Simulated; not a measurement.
# Nb3B4: what a guessed cell relaxes into, part 2 of 2

Aim: relax a trial structure of Nb3B4 and see where it ends.

DFT PBE, scalar-relativistic, plane waves, PAW. The steps go on from the part before.

### 4 Spin check on a coarse mesh

Contents of input.yaml:

```yaml
crystal:
  lattice:
    - [4.4748081421, 0.0, 0.0]
    - [0.0, 4.4748081421, 0.0]
    - [0.0, 0.0, 4.4748081421]
  atoms:
    - { symbol: Nb, position: [0.0, 0.5, 0.5], spin: 1.0 }
    - { symbol: Nb, position: [0.5, 0.0, 0.5], spin: 1.0 }
    - { symbol: Nb, position: [0.5, 0.5, 0.0], spin: 1.0 }
    - { symbol: B, position: [0.5, 0.0, 0.0] }
    - { symbol: B, position: [0.0, 0.5, 0.0] }
    - { symbol: B, position: [0.0, 0.0, 0.5] }
    - { symbol: B, position: [0.0, 0.0, 0.0] }
basis:
  ecutwfc: 420
kpoints:
  mp_grid: { grid: [4, 4, 4] }
hamiltonian:
  xc: pbe
scf:
  occupations: { method: gaussian, width: 0.1 }
  lower_state_search: "off"
output:
  forces: true
  stress: true
  eigenvalues: true
  populations: true
magnetization:
  spin_polarized: true
```

Command:

```sh
$ dft run input.yaml --threads 1 --pin off --max-ram 2560MiB --backend cpu --events-out ev --progress --plain --runs-dir out
```

The program printed, shortened:

```text
[...]
SCF converged after 15 iterations
Magnetization: 0.0000 μB (25.5000 up, 25.5000 down)
Absolute magnetization: 0.0000 μB (∫|ρ↑−ρ↓|, with the PAW one-centre terms)
Spin contamination: 0.0000 ħ² per cell (⟨S²⟩ above its minimum at these occupations)
[...]
Free energy (F): -14275.120818 eV
[...]
E sigma→0 (E₀):  -14275.110818 eV
Entropy (-TS):   -0.020000 eV (-2.857 meV/atom)
Fermi energy:    13.691536 eV
[...]
--- Forces (eV/Å), atoms counted from 1 ---
  atom   1  Nb     0.00000000    -0.00000000    -0.00000000
  atom   2  Nb    -0.00000000    -0.00000000     0.00000000
  atom   3  Nb     0.00000000    -0.00000000    -0.00000000
  atom   4  B     -0.00000000     0.00000000     0.00000000
  atom   5  B      0.00000000     0.00000000    -0.00000000
  atom   6  B      0.00000000     0.00000000     0.00000000
  atom   7  B     -0.00000000     0.00000000    -0.00000000
[...]
--- Stress (GPa, compression-positive) ---
       -0.060155       0.000000       0.000000
        0.000000      -0.060155       0.000000
       -0.000000       0.000000      -0.060155
  P = ⅓ Tr σ = -0.0602 GPa (-0.602 kbar)
--- Band table (eV; the first three rows and the last of 20) ---
[...]
--- Löwdin populations: 7 sites ---
  site symbol       q [e]    m [muB]
     0     Nb     12.4888     0.0000
     1     Nb     12.4888     0.0000
     2     Nb     12.4888     0.0000
     3      B      3.4835    -0.0000
     4      B      3.4835    -0.0000
     5      B      3.4835    -0.0000
     6      B      2.8961    -0.0000
  spilling = 0.003667 (of n_electrons = 51.000000)
```

Run time: 15 s. Hardware: 1 thread of Intel Xeon at 2.50GHz (Skylake/Cascade Lake), shared host; peak memory 0.38 GiB.

Per atom:

```csv
atom,Löwdin electrons
Nb1,12.49
Nb2,12.49
Nb3,12.49
B4,3.48
B5,3.48
B6,3.48
B7,2.90
```

The Löwdin counts miss 0.19 of the 51 electrons, which the atomic orbitals do not span, so they are no charges.

The same cell is solved with trial moments on Nb. The largest site moment that stays is 0.00 μB and the cell's total 0.00 μB. The workflow keeps spin only above 0.25 μB on a site, so the next run goes without spin.

### 5 Final relaxation

The end of the coarse run is made exact in the group found at a tolerance of 0.06 Å and reduced to its primitive cell.

Contents of input.yaml:

```yaml
crystal:
  lattice:
    - [4.4748081421, 0.0, 0.0]
    - [0.0, 4.4748081421, 0.0]
    - [0.0, 0.0, 4.4748081421]
  atoms:
    - { symbol: Nb, position: [0.0, 0.5, 0.5] }
    - { symbol: Nb, position: [0.5, 0.0, 0.5] }
    - { symbol: Nb, position: [0.5, 0.5, 0.0] }
    - { symbol: B, position: [0.5, 0.0, 0.0] }
    - { symbol: B, position: [0.0, 0.5, 0.0] }
    - { symbol: B, position: [0.0, 0.0, 0.5] }
    - { symbol: B, position: [0.0, 0.0, 0.0] }
basis:
  ecutwfc: 420
kpoints:
  mp_grid: { grid: [8, 8, 8] }
hamiltonian:
  xc: pbe
scf:
  occupations: { method: gaussian, width: 0.1 }
output:
  forces: true
  stress: true
  eigenvalues: true
  write_density: true
  write_potential: true
  elf: true
  volumetric_format: npy
relax:
  adjacent_minimum: "off"
  f_tol: 0.01
  max_steps: 80
  cell: { stress_tol: 0.05 }
```

Command:

```sh
$ dft run input.yaml --threads 1 --pin off --max-ram 2560MiB --backend cpu --events-out ev --progress --plain --runs-dir out
```

The program printed:

```text
Warning: RAYON_NUM_THREADS=1 ignored (pool sized by the plan → 1); use --threads N
Engine: dft, x86_64-unknown-linux-gnu
Pseudopotentials: kind: paw
Pseudopotential: Nb, paw, valence charge 13, recommended cutoff 420 eV (normal), Nb.paw
Pseudopotential: B, paw, valence charge 3, recommended cutoff 420 eV (normal), B.paw
Functional definition: PBE
  parameter kappa = 0.804
  parameter beta = 0.06672455060314922
  exchange = pbe_x(kappa = kappa, mu = beta*pi^2/3)
  correlation = pbe_c(beta = beta)
Crystal: 7 atoms, lattice volume = 89.603 Å³
Basis set: ecut = 420 eV, 1743 PW (Γ), exchange–correlation on 60×60×60 points (8 copies of the dense FFT grid, shifted against one another)
Bands: 33, of which v1, the nominal top of the filled ones, is band 26 counted from 1 (25 counted from 0)
Symmetry: 48 space group operations
Space group: Pm-3m (ITA 221), of the structure as read, at distance tolerance 4.5e-5 Å
k-points: 35 of 512
Non-local potential: Nb, projectors of the file, l = 0: 3, l = 1: 2, l = 2: 2, l = 3: 1
Non-local potential: B, projectors of the file, l = 0: 2, l = 1: 2, l = 2: 1
PAW form: soft (Blöchl's): semilocal exchange-correlation on the pseudo side does not see the compensation charge
PAW one-centre angular grid: Nb, 590 points (default); XC on 64 Gauss nodes
PAW one-centre angular grid: B, 110 points (default); XC on 64 Gauss nodes
Initial density: superposition of atomic densities (neutral atoms: chi_scale 0, normalization atom), corrected by the library's trained network
Initial wavefunctions: pseudopotential atomic-orbital guess
Functional: x = pbe(κ = 0.804, μ = 0.2195149727645171), c = pbe(β = 0.06672455060314922)
SCF iter   1: F=—  HF=-14275.139386 eV  |F-HF|=—  |Δ(HF+E_count)|=         —  Δρ=1.12e-2  dr2=2.60e-1  ethr=1.77e-3  ⟨swp⟩=4.3  Hψ=4593  notcnv=0
preconditioner: auto → Kerker (q_TF=auto, 2.484 Å⁻¹)  [metal: Δε(μ)=0.023 eV  Ē_g=5.283 eV  σ=0.100 eV  W_gap=0.13  n_scr=26 (ndim 8)  ℏωp=20.4 eV  f_vac=0.000  D(μ)=3.85/eV (n_scr^D=26)]
SCF iter   2: F=—  HF=-14275.101272 eV  |F-HF|=—  |Δ(HF+E_count)|=   3.81e-2  Δρ=5.36e-3  dr2=5.95e-2  ethr=5.10e-4  ⟨swp⟩=1.0  Hψ=1435  notcnv=0
SCF iter   3: F=—  HF=-14275.089971 eV  |F-HF|=—  |Δ(HF+E_count)|=   1.13e-2  Δρ=9.46e-4  dr2=1.22e-3  ethr=1.17e-4  ⟨swp⟩=2.0  Hψ=1346  notcnv=0
SCF iter   4: F=—  HF=-14275.089570 eV  |F-HF|=—  |Δ(HF+E_count)|=   4.00e-4  Δρ=2.08e-4  dr2=6.22e-5  ethr=2.40e-6  ⟨swp⟩=2.1  Hψ=1387  notcnv=0
SCF iter   5: F=—  HF=-14275.089726 eV  |F-HF|=—  |Δ(HF+E_count)|=   1.55e-4  Δρ=5.74e-5  dr2=3.42e-6  ethr=1.22e-7  ⟨swp⟩=2.1  Hψ=1367  notcnv=0  defer=9
SCF iter   6: F=-14275.089725 eV  HF=-14275.089725 eV  |F-HF|=1.13e-8  |Δ(HF+E_count)|=   6.19e-7  Δρ=1.12e-5  dr2=9.63e-8  ethr=1.96e-10  ⟨swp⟩=10.9  Hψ=7654  notcnv=0
SCF 1 converged in 6 iterations: F = -14275.089725 eV  dr2 = 9.63e-8
relax step   1: F+E_penalty+E_count = -14275.08972494 eV  Δ(F+E_penalty+E_count) = +0.000e0 eV  max|allowed force component| = 1.829e-28 eV/Å  Δτ_max = 0.0000 Å  P = +0.185 GPa  Ω = 89.603 Å³  (6 SCF iters, dr2 threshold 1.00e-7 eV, accepted)
Crystal: 7 atoms, lattice volume = 89.738 Å³
Initial density: handed on by an earlier stage of this run
Initial wavefunctions: those handed on with the density
iter 1 solved again at ethr=1.34e-7 eV; its pass at ethr=3.10e-3 eV (dr2=6.82e-5 eV) is discarded
SCF iter   1: F=—  HF=-14275.089525 eV  |F-HF|=—  |Δ(HF+E_count)|=         —  Δρ=2.08e-4  dr2=6.29e-5  ethr=1.34e-7  ⟨swp⟩=2.4  Hψ=5245  notcnv=0
preconditioner: auto → Kerker (q_TF=auto, 2.483 Å⁻¹)  [metal: Δε(μ)=0.029 eV  Ē_g=5.220 eV  σ=0.100 eV  W_gap=0.16  n_scr=26 (ndim 8)  ℏωp=20.4 eV  f_vac=0.000  D(μ)=5.02/eV (n_scr^D=56)]
SCF iter   2: F=—  HF=-14275.089685 eV  |F-HF|=—  |Δ(HF+E_count)|=   1.60e-4  Δρ=9.93e-5  dr2=1.31e-5  ethr=1.23e-7  ⟨swp⟩=2.1  Hψ=1376  notcnv=0
SCF iter   3: F=—  HF=-14275.089682 eV  |F-HF|=—  |Δ(HF+E_count)|=   2.99e-6  Δρ=1.54e-5  dr2=1.82e-7  ethr=2.57e-8  ⟨swp⟩=2.0  Hψ=1582  notcnv=0
iter 4 did not close the SCF: its close was put off for the readings that it lacked (scf_convergence_deferred on its scf_iter line)
SCF iter   4: F=-14275.089682 eV  HF=-14275.089682 eV  |F-HF|=1.55e-9  |Δ(HF+E_count)|=   1.53e-8  Δρ=2.17e-6  dr2=4.28e-9  ethr=3.56e-10  ⟨swp⟩=2.0  Hψ=1590  notcnv=0
iter 5 did not close the SCF: its close was put off for the readings that it lacked (scf_convergence_deferred on its scf_iter line)
SCF iter   5: F=-14275.089682 eV  HF=-14275.089682 eV  |F-HF|=9.46e-11  |Δ(HF+E_count)|=  1.87e-10  Δρ=3.86e-7  dr2=1.94e-10  ethr=8.39e-12  ⟨swp⟩=2.0  Hψ=1611  notcnv=0
SCF iter   6: F=-14275.089682 eV  HF=-14275.089682 eV  |F-HF|=1.09e-11  |Δ(HF+E_count)|=  3.46e-11  Δρ=1.03e-7  dr2=1.63e-11  ethr=1.00e-12  ⟨swp⟩=3.7  Hψ=4840  notcnv=0
SCF 2 converged in 6 iterations: F = -14275.089682 eV  dr2 = 1.63e-11
relax step   2: F+E_penalty+E_count = -14275.08968175 eV  Δ(F+E_penalty+E_count) = +4.319e-5 eV  max|allowed force component| = 1.123e-29 eV/Å  Δτ_max = 0.0000 Å  P = -0.068 GPa  Ω = 89.738 Å³  energy of the carried Pulay correction = -9.216e-5 eV  (6 SCF iters, accepted)
Crystal: 7 atoms, lattice volume = 89.702 Å³
iter 1 solved again at ethr=9.24e-9 eV; its pass at ethr=3.10e-3 eV (dr2=4.71e-6 eV) is discarded
SCF iter   1: F=—  HF=-14275.089544 eV  |F-HF|=—  |Δ(HF+E_count)|=         —  Δρ=5.44e-5  dr2=4.33e-6  ethr=9.24e-9  ⟨swp⟩=2.5  Hψ=5272  notcnv=0
preconditioner: auto → Kerker (q_TF=auto, 2.483 Å⁻¹)  [metal: Δε(μ)=0.030 eV  Ē_g=5.223 eV  σ=0.100 eV  W_gap=0.17  n_scr=26 (ndim 8)  ℏωp=20.4 eV  f_vac=0.000  D(μ)=5.01/eV (n_scr^D=56)]
SCF iter   2: F=—  HF=-14275.089715 eV  |F-HF|=—  |Δ(HF+E_count)|=   1.70e-4  Δρ=2.64e-5  dr2=9.47e-7  ethr=8.49e-9  ⟨swp⟩=2.1  Hψ=1423  notcnv=0
iter 3 did not close the SCF: its close was put off for the readings that it lacked (scf_convergence_deferred on its scf_iter line)
SCF iter   3: F=-14275.089714 eV  HF=-14275.089714 eV  |F-HF|=2.10e-9  |Δ(HF+E_count)|=   2.21e-7  Δρ=3.53e-6  dr2=8.26e-9  ethr=1.86e-9  ⟨swp⟩=2.0  Hψ=1596  notcnv=0
iter 4 did not close the SCF: its close was put off for the readings that it lacked (scf_convergence_deferred on its scf_iter line)
SCF iter   4: F=-14275.089714 eV  HF=-14275.089714 eV  |F-HF|=4.73e-11  |Δ(HF+E_count)|=  5.86e-10  Δρ=5.54e-7  dr2=2.07e-10  ethr=1.62e-11  ⟨swp⟩=2.7  Hψ=2015  notcnv=0
iter 5 did not close the SCF: its close was put off for the readings that it lacked (scf_convergence_deferred on its scf_iter line)
SCF iter   5: F=-14275.089714 eV  HF=-14275.089714 eV  |F-HF|=1.09e-11  |Δ(HF+E_count)|=  1.64e-11  Δρ=7.75e-8  dr2=8.53e-12  ethr=1.00e-12  ⟨swp⟩=1.2  Hψ=1162  notcnv=0
SCF iter   6: F=-14275.089714 eV  HF=-14275.089714 eV  |F-HF|=7.28e-12  |Δ(HF+E_count)|=  3.64e-12  Δρ=2.73e-8  dr2=9.22e-13  ethr=1.00e-12  ⟨swp⟩=3.8  Hψ=4381  notcnv=0
SCF 3 converged in 6 iterations: F = -14275.089714 eV  dr2 = 9.22e-13
relax step   3: F+E_penalty+E_count = -14275.08971439 eV  Δ(F+E_penalty+E_count) = -3.264e-5 eV  max|allowed force component| = 9.604e-30 eV/Å  Δτ_max = 0.0000 Å  P = -0.000 GPa  Ω = 89.702 Å³  energy of the carried Pulay correction = -6.729e-5 eV  (6 SCF iters, accepted)
Initial wavefunctions: pseudopotential atomic-orbital guess (no wavefunctions were taken with the density)
iter 1 solved again at ethr=1.17e-8 eV; its pass at ethr=3.10e-3 eV (dr2=5.99e-6 eV) is discarded
SCF iter   1: F=—  HF=-14275.089607 eV  |F-HF|=—  |Δ(HF+E_count)|=         —  Δρ=2.29e-6  dr2=9.64e-10  ethr=1.17e-8  ⟨swp⟩=3.6  Hψ=7918  notcnv=0
SCF iter   2: F=—  HF=-14275.089777 eV  |F-HF|=—  |Δ(HF+E_count)|=   1.70e-4  Δρ=1.38e-6  dr2=4.54e-10  ethr=1.89e-12  ⟨swp⟩=3.0  Hψ=2576  notcnv=0
SCF iter   3: F=—  HF=-14275.089777 eV  |F-HF|=—  |Δ(HF+E_count)|=  3.93e-10  Δρ=8.63e-7  dr2=1.37e-10  ethr=1.00e-12  ⟨swp⟩=1.0  Hψ=1155  notcnv=0
iter 4 did not close the SCF: its close was put off for the readings that it lacked (scf_convergence_deferred on its scf_iter line)
SCF iter   4: F=-14275.089777 eV  HF=-14275.089777 eV  |F-HF|=7.28e-12  |Δ(HF+E_count)|=  2.84e-10  Δρ=4.96e-8  dr2=1.66e-12  ethr=1.00e-12  ⟨swp⟩=2.0  Hψ=1539  notcnv=0
iter 5 did not close the SCF: its close was put off for the readings that it lacked (scf_convergence_deferred on its scf_iter line)
SCF iter   5: F=-14275.089777 eV  HF=-14275.089777 eV  |F-HF|=7.28e-12  |Δ(HF+E_count)|=    0.00e0  Δρ=8.68e-9  dr2=7.16e-14  ethr=1.00e-12  ⟨swp⟩=1.0  Hψ=1155  notcnv=0
iter 6 did not close the SCF: its close was put off for the readings that it lacked (scf_convergence_deferred on its scf_iter line)
SCF iter   6: F=-14275.089777 eV  HF=-14275.089777 eV  |F-HF|=3.64e-12  |Δ(HF+E_count)|=    0.00e0  Δρ=1.88e-9  dr2=3.77e-15  ethr=1.00e-12  ⟨swp⟩=1.0  Hψ=1155  notcnv=0
iter 7 did not close the SCF: its close was put off for the readings that it lacked (scf_convergence_deferred on its scf_iter line)
SCF iter   7: F=-14275.089777 eV  HF=-14275.089777 eV  |F-HF|=0.00e0  |Δ(HF+E_count)|=  3.64e-12  Δρ=8.73e-10  dr2=4.18e-16  ethr=1.00e-12  ⟨swp⟩=1.0  Hψ=1155  notcnv=0
SCF iter   8: F=-14275.089777 eV  HF=-14275.089777 eV  |F-HF|=1.82e-12  |Δ(HF+E_count)|=    0.00e0  Δρ=3.27e-10  dr2=4.82e-17  ethr=1.00e-12  ⟨swp⟩=1.5  Hψ=2583  notcnv=0
SCF 4 converged in 8 iterations: F = -14275.089777 eV  dr2 = 4.82e-17
relax step   4: F+E_penalty+E_count = -14275.08977671 eV  Δ(F+E_penalty+E_count) = -6.232e-5 eV  max|allowed force component| = 5.552e-30 eV/Å  Δτ_max = 0.0000 Å  P = +0.001 GPa  Ω = 89.702 Å³  stress off target by 5.38e-4 GPa  SCF on the basis re-selected at this cell (its energy is not comparable with the rows above)  (8 SCF iters)
basis re-selected at this cell: Δ(F+E_penalty+E_count) = -6.232e-5 eV, ΔP = +0.001 GPa vs the last step (what re-selecting the basis moved, of the pressure what is left beyond the Pulay correction that the steps carried, after the strain that the cell walked since its last selection, with what the two solves' SCF thresholds leave and, on support functions, any second-order correction that the steps lacked; it is no measure of the basis error at this ecutwfc). This SCF's stress stands 5.38e-4 GPa from its target on what of the cell is left free (relax.cell.stress_tol is 5.00e-2 GPa) and its largest allowed force component is 5.55e-30 eV/Å (relax.f_tol is 1.00e-2 eV/Å): within both
SCF converged after 8 iterations
Free energy (F): -14275.089777 eV
Harris-Foulkes:  -14275.089777 eV  (|F-HF|=1.82e-12)
Internal energy: -14275.064726 eV  (E = F + TS)
E sigma→0 (E₀):  -14275.077251 eV
Entropy (-TS):   -0.025051 eV (-3.579 meV/atom)
Fermi energy:    13.756552 eV
--- Per-component energies (eV) ---
  E_band       = -279.455449
  E_kinetic    = 1359.033471
  E_local      = -2627.408851  (includes V_loc(G=0)·N_el)
  E_nonlocal   = 407.984277
  E_hartree    = 848.757933
  E_xc         = -650.108103
  E_vxc        = -784.790277  (∫ρ·V_xc dr)
  E_paw        = -9533.148915  (= ΣΔE_a)
  E_vpaw       = -331.789948  (= ΣTr[D̂ρ^β])
  E_aug_tail   = 0.000013  (compensation charges beyond the density's cutoff)
  E_ewald      = -4080.174551
  E_smearing   = -0.025051  (= −TS)
  E_closure    = 0.000000  (closes the sum)
  Σ components = -14275.089777   (vs F -14275.089777, Δ=0.00e0)
--- Forces (eV/Å), atoms counted from 1 ---
  atom   1  Nb     0.00000000     0.00000000    -0.00000000
  atom   2  Nb     0.00000000     0.00000000    -0.00000000
  atom   3  Nb     0.00000000    -0.00000000    -0.00000000
  atom   4  B      0.00000000     0.00000000    -0.00000000
  atom   5  B      0.00000000     0.00000000     0.00000000
  atom   6  B      0.00000000     0.00000000     0.00000000
  atom   7  B     -0.00000000     0.00000000     0.00000000
  max |Σ_I F_I| component: 1.27e-29 eV/Å
--- Stress (GPa, compression-positive) ---
        0.000538      -0.000000       0.000000
       -0.000000       0.000538       0.000000
        0.000000       0.000000       0.000538
  P = ⅓ Tr σ = 0.0005 GPa (0.005 kbar)
--- Band table (eV; the first three rows and the last of 35) ---
  k-point 0: bands = ["-41.0044", "-40.9061", "-40.9061", "-17.3213", "-17.3213", "-17.3213", "-17.0857", "-17.0857", "-17.0857", "-16.7944", "-16.7944", "-16.7944", "2.8549", "6.7220", "6.7220", "9.9441", "10.0024", "10.0024", "10.0024", "11.5794", "11.5794", "11.5794", "12.8939", "14.7217", "14.7217", "14.7217", "15.4937", "15.4937", "15.4937", "15.5610", "15.5610", "15.5610", "16.0230"]
  k-point 1: bands = ["-41.0011", "-40.9094", "-40.9061", "-17.3111", "-17.3111", "-17.3061", "-17.0890", "-17.0890", "-17.0863", "-16.8127", "-16.8018", "-16.8018", "2.9691", "6.5996", "6.8524", "9.6922", "9.8650", "9.8650", "10.2450", "11.6351", "11.7654", "11.7654", "13.1687", "14.3920", "14.5215", "14.5215", "14.6070", "14.8021", "15.5114", "15.5114", "15.6674", "15.6674", "16.0861"]
  k-point 2: bands = ["-40.9920", "-40.9187", "-40.9062", "-17.2834", "-17.2834", "-17.2637", "-17.0993", "-17.0993", "-17.0875", "-16.8624", "-16.8201", "-16.8201", "3.2946", "6.2072", "7.2180", "9.5747", "9.6073", "9.6073", "10.6106", "11.7863", "12.1733", "12.1733", "12.8519", "12.9298", "14.1250", "14.1250", "14.3185", "14.9176", "15.4151", "15.4151", "15.9161", "15.9484", "15.9484"]
  k-point 34: bands = ["-40.9389", "-40.9389", "-40.9389", "-17.3624", "-17.3624", "-17.3624", "-17.3499", "-16.8888", "-16.8888", "-16.8888", "-16.7572", "-16.7572", "4.9534", "7.6729", "7.6729", "7.6729", "9.1571", "9.1571", "9.1571", "10.4298", "10.4298", "10.4298", "13.3351", "13.3351", "13.3351", "14.1037", "14.1037", "14.4679", "14.7902", "16.9607", "16.9607", "16.9607", "17.7645"]
--- Relaxed structure (3 steps of the walk, 3 accepted, 1 SCFs on fresh bases) ---
  F+E_penalty+E_count = -14275.08977671 eV   max|allowed force component| = 5.552e-30 eV/Å   (the final SCF, on the basis selected at the relaxed cell)
  cell:  # Å, volume = 89.7017 Å³
    - [4.476448705482784, -3.209883240645393e-35, -8.024708101613482e-36]
    - [-3.209883240645393e-35, 4.476448705482784, 0.0]
    - [0.0, 0.0, 4.476448705482784]
  atoms:
    - { symbol: Nb, position: [-2.5234401849748164e-35, 0.5, 0.5] }
    - { symbol: Nb, position: [0.5, 6.148483699164742e-36, 0.5] }
    - { symbol: Nb, position: [0.5, 0.5, -7.301324393019443e-36] }
    - { symbol: B, position: [0.5, -3.714708901690424e-36, -1.2809341041755613e-37] }
    - { symbol: B, position: [-2.3441094104183113e-35, 0.5, 2.5618682080852667e-36] }
    - { symbol: B, position: [7.941791445036536e-36, -1.268124763005165e-35, 0.5] }
    - { symbol: B, position: [-1.9214011564669538e-36, -2.8180550289550965e-36, -3.714708901758459e-36] }
```

Wall time 54 s (1 thread of Intel Xeon at 2.50GHz (Skylake/Cascade Lake), shared host); peak memory 0.42 GiB.

Relaxation path:

```
step  energy from step 1 (eV/cell)  largest force component (eV/Å)  pressure (GPa)  volume (Å³)
   1                        0.0000                          0.0000            0.18        89.60
   2                        0.0000                          0.0000           -0.07        89.74
   3                        0.0000                          0.0000            0.00        89.70
   4                       -0.0001                          0.0000            0.00        89.70
```

Step 1 is the start. Step 4 repeats the geometry before it on a plane-wave basis chosen anew for that cell, so its energy need not be comparable with the rows above.

|  | before | after | change |
| --- | --- | --- | --- |
| a (Å) | 4.475 | 4.476 | 0.0 % |
| b (Å) | 4.475 | 4.476 | 0.0 % |
| c (Å) | 4.475 | 4.476 | 0.0 % |
| volume (Å³/atom) | 12.80 | 12.81 | +0.1 % |
| shortest distance (Å) | 2.237 | 2.238 | 0.0 % |
| space group (0.01 Å) | Pm-3m | Pm-3m | same |

Forces and stress were held to the start's 48 operations: a distortion of lower symmetry was not tested.

Density in a lattice plane of the grid's cell (edges 4.48 and 4.48 Å, at 0.000 of the third edge), which holds Nb and B.

Ten even steps from '0' (0.18 e/Å³) to '9' (5.01 e/Å³):
```
000000000000000000000000
000000000001110000000000
000000000000100000000000
000000000000000000000000
000000000000000000000000
000000000011111000000000
000000000134543100000000
000000001468986410000000
001100013699999631000110
001100014799999741000110
001100013699999631000110
000000001468986410000000
000000000134543100000000
000000000011111000000000
000000000000000000000000
000000000000000000000000
000000000000100000000000
000000000001110000000000
000000000000000000000000
000000000000000000000000
```
Columns run along the first of these edges and rows up along the second, over one cell in 24 and 20 even steps from the bottom left corner. Atoms in the plane (fractional): Nb at (0.50, 0.50), B at (0.50, 1.00), B at (0.00, 0.50), B at (1.00, 1.00).

ELF in the same plane.

Ten even steps from ' ' (0.02) to '@' (0.75):
```
  ..==##@@%%######++--..  ..--++######%%@@##==..
==++##%%%%##**########**++**########**##%%%%##++
%%%%%%##**++++++##%%@@@@@@@@@@%%##++++++**##%%%%
%%%%##**++------==**##########**==------++**##%%
%%####++==--::::::::--======--::::::::--==++####
%%####**++--......::--++**++--::......--++**####
**##%%%%##==::..::==##@@@@@@##==::..::==##%%%%##
::--**%%%%**--::++%%@@@@@@@@@@%%++::--**%%%%**--
    ==%%@@**====##@@%%**++**%%@@##====**@@%%==  
    --%%@@##==++%%@@%%==::==%%@@%%++==##@@%%--  
    ==%%@@**====##@@%%**++**%%@@##====**@@%%==  
::--**%%%%**--::++%%@@@@@@@@@@%%++::--**%%%%**--
**##%%%%##==::..::==##@@@@@@##==::..::==##%%%%##
%%####**++--......::--++**++--::......--++**####
%%####++==--::::::::--======--::::::::--==++####
%%%%##**++------==**##########**==------++**##%%
%%%%%%##**++++++##%%@@@@@@@@@@%%##++++++**##%%%%
==++##%%%%##**########**++**########**##%%%%##++
  ..==##@@%%######++--..  ..--++######%%@@##==..
    ::##@@%%%%%%##==..      ..==##%%%%%%@@##::  
```
Columns run along the first of these edges and rows up along the second, over one cell in 24 and 20 even steps from the bottom left corner. Atoms in the plane (fractional): Nb at (0.50, 0.50), B at (0.50, 1.00), B at (0.00, 0.50), B at (1.00, 1.00).

Both are smooth fields of the valence electrons: close to the nuclei they are not physical.

Maxima of ELF outside the ion cores: 0.81 beside B, off the lines to its neighbours, 0.8 Å from B; 0.72 on the B–B line, 0.8 Å from B; 0.62 in the shell around B, 0.9 Å from B.

### 6 Results

This closing draws on all 2 parts. Changes of volume or cell count from the first structure of part 1.

| quantity | value |
| --- | --- |
| symmetry at the end (tolerance 0.05 Å) | space group Pm-3m (No. 221) |
| conventional cell | a = 4.476 Å, b = 4.476 Å, c = 4.476 Å, α = 90.00°, β = 90.00°, γ = 90.00° |
| volume | 12.81 Å³/atom |
| energy over the elements | +0.78 eV/atom |
| gap on the mesh | none (metal) |

What this shows: The space group Pm-3m (No. 221) is kept, and the volume per atom shrinks by 6.4 % from the first guess. The formation energy is positive, so the separate elements lie lower. No finished test with a distortion of lower symmetry is shown, so the end may be a saddle point. Other magnetic orders were not searched.
